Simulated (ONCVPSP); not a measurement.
**An ONCV potential for nitrogen, from input to tests**

Aim: build the potential from the settings below, then test how well it stands in for the atom: other configurations, scattering, ghost states and the plane-wave cutoff that it needs.

Program: ONCVPSP 4.0.1.1 (patched build). Reference atom: LDA (Perdew-Wang 92), scalar-relativistic, spherical and spin-unpolarised. All values are calculated.

## Step 1: Settings

Typed settings, in words:

```json
{"element": "nitrogen (N, Z = 7)", "type": "optimised norm-conserving Vanderbilt (ONCV)", "frozen core": "[He]", "valence charge": "5", "reference configuration": "2s2 2p2 (charge +1)", "partial waves": "2s: rc 1.10 bohr, ncon 4, nbas 7, qcut 5 1/bohr, 1 projector; 2p: rc 1.10 bohr, ncon 4, nbas 8, qcut 10.8 1/bohr, local", "local potential": "the p channel", "core correction": "polynomial model core, fcfact 0.55"}
```

An earlier all-electron run gives the scale for the radii.

All-electron outer shells of the reference configuration (LDA (PZ), scalar-relativistic, ld1.x):

| shell | level (eV) | outermost node (bohr) | outermost maximum (bohr) |
| --- | --- | --- | --- |
| 1s | -398.47 | – | 0.15 |
| 2s | -32.25 | 0.32 | 0.99 |
| 2p | -20.82 | – | 0.91 |

## Step 2: Generation

File N.dat:

```
# ATOM AND REFERENCE CONFIGURATION
# atsym  z   nc   nv     iexc    psfile
  N 7.00    1    2  -001012      upf
#
#   n    l    f
    1    0    2.00
    2    0    2.00
    2    1    2.00
#
# PSEUDOPOTENTIAL AND OPTIMIZATION
# lmax
    1
#
#   l,   rc,      ep,       ncon, nbas, qcut
    0    1.10    0.00    4    7    5.00
    1    1.10    0.00    4    8   10.80
#
# LOCAL POTENTIAL
# lloc, lpopt,  rc(5),   dvloc0
    1    5    1.10    0.00
#
# VANDERBILT-KLEINMAN-BYLANDER PROJECTORs
# l, nproj, debl
    0    1    1.60
    1    0    1.10
#
# MODEL CORE CHARGE
# icmod, fcfact, rcfact
    1    0.55    0.00
#
# LOG DERIVATIVE ANALYSIS
# epsh1, epsh2, depsh
   -3.00    5.00    0.02
#
# OUTPUT GRID
# rlmax, drl
    6.00    0.01
#
# TEST CONFIGURATIONS
# ncnf
    4
# nvcnf
#   n    l    f
    2
    2    0    2.00
    2    1    3.00
#
    2
    2    0    2.00
    2    1    1.00
#
    2
    2    0    2.00
    2    1    0.00
#
    2
    2    0    0.00
    2    1    5.00
#
```

Started as:

```console
$ oncvpsp.x < N.dat > N.out
```

What the program wrote to N.out (without the consistency checks and plot data):

```text
ONCVPSP  (Optimized Norm-Conservinng Vanderbilt PSeudopotential)
scalar-relativistic version 4.0.1.1, modified

#   n    l    f        energy (Ha)
    1    0    2.00    -1.4643220E+01
    2    0    2.00    -1.1852038E+00
    2    1    2.00    -7.6502799E-01

Reference configufation results
  iterations    21
  all-electron total energy (Ha)   -5.35499663D+01

Begin loop to  construct optimized pseudo wave functions
and semi-local pseudopoentials for all angular momenta

Calculating optimized projector #   1

 for l=   0

    Fraction of norm inside rc  0.447055
    Optimizing pswf for qcut=   5.01 a_B^-1,  ecut=  12.55 Ha
    Residual kinetic energy error=  1.35D-02 Ha

    Energy error per electron        Cutoff
         Ha          eV             Ha
         0.01000     0.27211       14.17
         0.00100     0.02721       79.54
         0.00010     0.00272      100.56
         0.00001     0.00027      137.18

Calculating optimized projector #   1

 for l=   1

    Fraction of norm inside rc  0.467837
    Optimizing pswf for qcut=  10.82 a_B^-1,  ecut=  58.51 Ha
    Residual kinetic energy error=  9.93D-06 Ha

    Energy error per electron        Cutoff
         Ha          eV             Ha
         0.01000     0.27211       30.50
         0.00100     0.02721       41.68
         0.00010     0.00272       50.72
         0.00001     0.00027       59.22

Construct Vanderbilt / Kleinmman-Bylander projectors

Model core correction analysis
  based on d2Exc/dn_idn_j

d2excae - all-electron derivatives

   -3.257319D-02   -3.088682D-02
   -3.088760D-02   -3.333502D-02

d2excps - pseudofunction derivatives with no core correction

   -3.446050D-02   -3.569711D-02
   -3.569593D-02   -3.909281D-02

rms 2nd derivative error    4.554475E-03

Polynomial model core charge

d2excps - pseudofunction derivatives with core correction

   -3.156317D-02   -3.212333D-02
   -3.212337D-02   -3.436054D-02

rms 2nd derivative error    1.132247E-03

Pseudoatom total energy   -9.182909

Diagnostic tests using Vanderbilt-Kleinman-Bylander pseudopotentials
  1 or more projectors used as specified by nproj input data

   l    rcore       rmatch      e in        delta e   norm test  slope test

   0   1.1035545   1.1370608  -1.1852038  -0.0000117   0.9999987   1.0000323

   1   1.1035545   1.1370608  -0.7650280  -0.0000055   1.0000003   1.0000255

 Testing for bound ghosts
   n   l    E NL Schr. Eq   E Basis Diag.   E Cutoff

   1   0       -1.185216       -1.172311    102.86

 Testing for highly-localized positive-energy ghosts
       l    <radius>/rc     E Basis Diag.   E Cutoff

Test configuration 0

   n   l     f        eae           eps        diff
   1   0  2.0000  -14.64322031
   2   0  2.0000   -1.18520382   -1.18521554   -1.17D-05
   2   1  2.0000   -0.76502799   -0.76503345   -5.46D-06

    Total energies and differences
      AE_ref= -5.35499663D+01  AE_tst= -5.35499663D+01  dif=  0.00D+00
      PS_ref= -9.18290885D+00  PS_tst= -9.18290885D+00  dif= -2.66D-14
      PSP excitation error=  2.66D-14

Test configuration 1

   n   l     f        eae           eps        diff
   1   0  2.0000  -14.02021223
   2   0  2.0000   -0.67696345   -0.67659868    3.65D-04
   2   1  3.0000   -0.26603821   -0.26619479   -1.57D-04

    Total energies and differences
      AE_ref= -5.35499663D+01  AE_tst= -5.40545669D+01  dif= -5.05D-01
      PS_ref= -9.18290885D+00  PS_tst= -9.68769580D+00  dif= -5.05D-01
      PSP excitation error=  1.86D-04

Test configuration 2

   n   l     f        eae           eps        diff
   1   0  2.0000  -15.45785262
   2   0  2.0000   -1.79689495   -1.79648945    4.05D-04
   2   1  1.0000   -1.38248897   -1.38007559    2.41D-03

    Total energies and differences
      AE_ref= -5.35499663D+01  AE_tst= -5.24852504D+01  dif=  1.06D+00
      PS_ref= -9.18290885D+00  PS_tst= -8.11905842D+00  dif=  1.06D+00
      PSP excitation error=  8.65D-04

Test configuration 3

   n   l     f        eae           eps        diff
   1   0  2.0000  -16.44732555
   2   0  2.0000   -2.49138995   -2.48798414    3.41D-03

    Total energies and differences
      AE_ref= -5.35499663D+01  AE_tst= -5.07517974D+01  dif=  2.80D+00
      PS_ref= -9.18290885D+00  PS_tst= -6.39145033D+00  dif=  2.79D+00
      PSP excitation error=  6.71D-03

Test configuration 4

   n   l     f        eae           eps        diff
   1   0  2.0000  -14.07054543
   2   1  5.0000   -0.29406316   -0.29423058   -1.67D-04

    Total energies and differences
      AE_ref= -5.35499663D+01  AE_tst= -5.32294020D+01  dif=  3.21D-01
      PS_ref= -9.18290885D+00  PS_tst= -8.86530680D+00  dif=  3.18D-01
      PSP excitation error=  2.96D-03
```

Run time: 1.8 s. Hardware: 1 thread of Neoverse-N1, shared host.

Partial waves on a coarse radial grid (AE all-electron, PS pseudo):

```csv
r (bohr),2s AE,2s PS
0.055,-0.3156,0.0563
0.110,-0.4095,0.1145
0.165,-0.3737,0.1755
0.220,-0.2664,0.2387
0.275,-0.1243,0.3025
0.330,0.0300,0.3649
0.385,0.1827,0.4246
0.440,0.3255,0.4816
0.495,0.4540,0.5372
0.550,0.5658,0.5931
0.605,0.6608,0.6507
0.660,0.7389,0.7095
0.715,0.8013,0.7673
0.770,0.8491,0.8203
0.825,0.8837,0.8643
0.880,0.9068,0.8965
0.935,0.9196,0.9157
0.990,0.9237,0.9228
1.045,0.9203,0.9203
1.100,0.9106,0.9106
1.155,0.8957,0.8957
1.210,0.8766,0.8766
1.265,0.8540,0.8540
1.320,0.8287,0.8287
1.375,0.8014,0.8014
1.430,0.7725,0.7726
```

Densities times 4π (e/bohr³); a dash where the program caps the true core:

```csv
r (bohr),pseudo valence,true core,model core
0.055,2.247,–,57.31
0.165,3.427,–,51.56
0.275,4.945,56.45,33.49
0.385,5.888,14.55,13.54
0.495,6.004,3.616,3.615
0.605,5.596,0.9205,0.9205
0.715,4.994,0.2376,0.2376
0.825,4.308,0.06223,0.06223
0.935,3.558,0.01646,0.01646
1.045,2.823,0.004391,0.004391
1.155,2.183,0.001186,0.001186
1.265,1.661,0.0003214,0.0003214
1.375,1.251,8.788e-05,8.788e-05
```

## Step 3: The configuration tests of the same run

Excitation and ionisation energies from 2s2 2p2, with the error of the potential.

| valence configuration | charge | ΔE all-electron (eV) | error AE − PS (meV) |
| --- | --- | --- | --- |
| 2s2 2p3 | 0 | -13.731 | +5.1 |
| 2s2 2p1 | +2 | 28.972 | +24 |
| 2s2 2p0 | +3 | 76.142 | +183 |
| 2s0 2p5 | 0 | 8.723 | +81 |

## Step 4: Does it scatter like the atom?

Taken from the files of the generation run. The phase is arctan(r·R′/R) of the radial function R, unwrapped, with energies in Ha. A pole is an energy at which the radial function vanishes at the test radius. The pseudo phase is shifted by a multiple of π to meet the all-electron one at the reference energy. Levels narrower than the energy grid can be missing from the poles. The last column is the largest difference on the grid between −0.5 and +0.5 Ha.

| channel | radius (bohr) | reference (Ha) | poles AE | poles PS | window around the reference with phases within 0.05 rad (Ha) | largest difference near zero (rad) |
| --- | --- | --- | --- | --- | --- | --- |
| s | 1.12 | -1.19 | 2.57 | 2.24 | below 3.1 | 0.005 |
| p | 1.12 | -0.77 | 1.73 | 1.82 | below 3.8 | 0.003 |

Phases (rad) along the scan:

```csv
E (Ha),s AE,s PS,p AE,p PS
-2.98,0.332,0.324,0.698,0.706
-2.54,0.017,0.011,0.493,0.501
-2.10,-0.338,-0.342,0.190,0.198
-1.66,-0.659,-0.660,-0.207,-0.203
-1.22,-0.904,-0.904,-0.608,-0.607
-0.78,-1.079,-1.079,-0.917,-0.917
-0.34,-1.204,-1.206,-1.130,-1.129
0.10,-1.297,-1.301,-1.276,-1.274
0.54,-1.369,-1.375,-1.382,-1.378
0.98,-1.426,-1.435,-1.463,-1.457
1.42,-1.474,-1.486,-1.530,-1.521
1.86,-1.514,-1.533,-1.587,-1.575
2.30,-1.550,-1.577,-1.641,-1.624
2.74,-1.583,-1.621,-1.693,-1.671
3.18,-1.614,-1.668,-1.748,-1.717
3.62,-1.645,-1.725,-1.808,-1.766
4.06,-1.675,-1.800,-1.879,-1.820
4.50,-1.707,-1.917,-1.969,-1.883
4.94,-1.741,-2.140,-2.091,-1.960
```

## Step 5: Convergence and ghost test

From the same output: the cutoffs (Ha) at which the residual kinetic energy of the hardest occupied pseudo-wave falls to 1 and 0.1 mHa per electron are 80 Ha and 101 Ha.

The program's own ghost test: no bound ghost flagged; no localised positive-energy state flagged.

Cutoff (Ha) at which the first wave of each channel reaches a given error (Ha per electron):

```csv
error,s,p
1.0e-02,14.2,30.5
3.2e-03,38.6,36.5
1.0e-03,79.5,41.7
3.2e-04,91.9,46.3
1.0e-04,100.6,50.7
3.2e-05,108.6,54.2
1.0e-05,137.2,59.2
```

## Step 6: What came out

```
                                                quantity                  value
  cutoffs for 1 and 0.1 mHa per electron, occupied waves       80 Ha and 101 Ha
                                            bound ghosts             none found
                                          GHOST(+) flags     none at low energy
                            largest test error (AE − PS)  +183 meV, for 2s2 2p0
largest phase difference near zero energy, channels read              0.005 rad
 rms error of d²Exc/dn², without and with the model core      4.55 and 1.13 mHa
```

**Reading.** The worst unpolarised test, 2s2 2p0, is off by 183 meV on 76.1 eV; by total energies transferability rates as fair for so large an energy. That test lies far up in energy; among those under 40 eV, nearer to bonding, the largest error is 81 meV. The potential is very hard: the looser tolerance needs 80 Ha. At the looser tolerance the 2s wave is the slowest; 2p needs 42 Ha. It is free of bound ghosts as far as tested. Near zero energy the phases of the channels with partial waves agree within 0.005 rad. These are tests on the free atom; a crystal test is still owed.
